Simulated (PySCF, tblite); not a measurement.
# C5H2BrFOS: geometry, infrared bands and NMR shifts

What infrared bands and NMR shifts should C5H2BrFOS (`O=C(F)c1ccc(Br)s1`) show?

Computed with tblite 0.8.0 and PySCF 2.14.0, with density-fitted response routines of our own, on a single molecule in the gas phase. Atoms are numbered from 0 throughout.

**1. The molecule as given**

11 atoms, charge 0, multiplicity 1; geometry from: force field or distance geometry start.

Bonds of the start (Å): O0–C1 1.27, C1–F2 1.33, C1–C3 1.48, C3–C4 1.36, C4–C5 1.35, C5–C6 1.36, C6–Br7 1.94, C6–S8 1.74, S8–C3 1.93, C4–H9 1.11, C5–H10 1.10.

**2. Relaxing the molecule with GFN2-xTB**

What the job is given:

```
{"job": {"kind": "relax", "xc": "GFN2-xTB", "basis": "xTB"}, "charge": 0, "multiplicity": 1}
O     -1.726700    -1.388600     2.248200
C     -1.732400    -0.549100     1.296400
F     -2.871900     0.093300     1.030600
C     -0.485700    -0.301400     0.529900
C     -0.395600     0.580000    -0.496000
C      0.822700     0.652800    -1.070300
C      1.766000    -0.162500    -0.516600
Br     3.605900    -0.272200    -1.107900
S      1.224900    -1.146700     0.808600
H     -1.262400     1.180600    -0.835400
H      1.060700     1.316400    -1.913500
```

The run is started by

```sh
$ OMP_NUM_THREADS=1 python probes_run.py task.json out
```

The driver reads the jobs from task.json and runs them one after another.

**Question.** This job is followed by: GFN2-xTB harmonic vibrations, gas phase; GIAO PBE0/pcSseg-1 NMR shielding, non-relativistic, gas phase. What will the session give for the following? strongest single infrared mode (GFN2-xTB); zero-point energy (GFN2-xTB); ¹³C shifts against TMS (PBE0/pcSseg-1); ¹H shifts against TMS (PBE0/pcSseg-1); ¹⁷O shifts against H2O (PBE0/pcSseg-1); ¹⁹F shifts against CFCl3 (PBE0/pcSseg-1); ⁷⁹Br shifts against HBr (PBE0/pcSseg-1); ³³S shifts against CS2 (PBE0/pcSseg-1); surface potential, least and greatest.

**Answer**, as computed:

| quantity | value |
| --- | --- |
| strongest single infrared mode (GFN2-xTB) | 1822 cm⁻¹, 610 km/mol |
| zero-point energy (GFN2-xTB) | 35.5 kcal/mol |
| ¹³C shifts against TMS (PBE0/pcSseg-1) | 158.6, 158.6, 143.2, 138.1, 137.4 ppm |
| ¹H shifts against TMS (PBE0/pcSseg-1) | 7.91, 7.28 ppm |
| ¹⁷O shifts against H2O (PBE0/pcSseg-1) | 422.7 ppm |
| ¹⁹F shifts against CFCl3 (PBE0/pcSseg-1) | 20.4 ppm |
| ⁷⁹Br shifts against HBr (PBE0/pcSseg-1) | 616 ppm |
| ³³S shifts against CS2 (PBE0/pcSseg-1) | 286 ppm |
| surface potential, least and greatest | -1.36 V and 1.44 V |

Relaxing lowered the energy by 0.943 eV in 31 steps; the close pair that moved most is C3–S8, from 1.928 to 1.735 Å. No mode is imaginary among the 27: a minimum at this level. The strongest single mode, at 1822 cm⁻¹, moves mainly C1 and O0. Unscaled tight-binding wavenumbers are off by several per cent, some by more. Its intensities can rank the bands wrongly. C6 stands next to heavy halogen, whose spin-orbit shielding this run leaves out, so the computed shift lies too far downfield, most of all for carbon beside Br or I. At PBE0/pcSseg-1: The widest tensor belongs to Br7: span 1441 ppm, with a paramagnetic part of -1113 ppm. NICS(1)zz of -22 ppm above the planar ring from C3 marks a diatropic (aromatic) ring current. By nearest atom (PBE0/pcSseg-1), the HOMO sits on Br7 27 %; C3, C6 about 21 % each and the LUMO on C6 19 %; S8 15 %. Spin-orbit coupling is left out, which matters for shieldings and couplings at and beside the heavy atoms.

Wall times with 11 atoms in the input: PBE0/pcSseg-1 NMR shielding in PySCF, 70 s, on one thread of Arm Neoverse N1. The hosts were shared with other jobs.
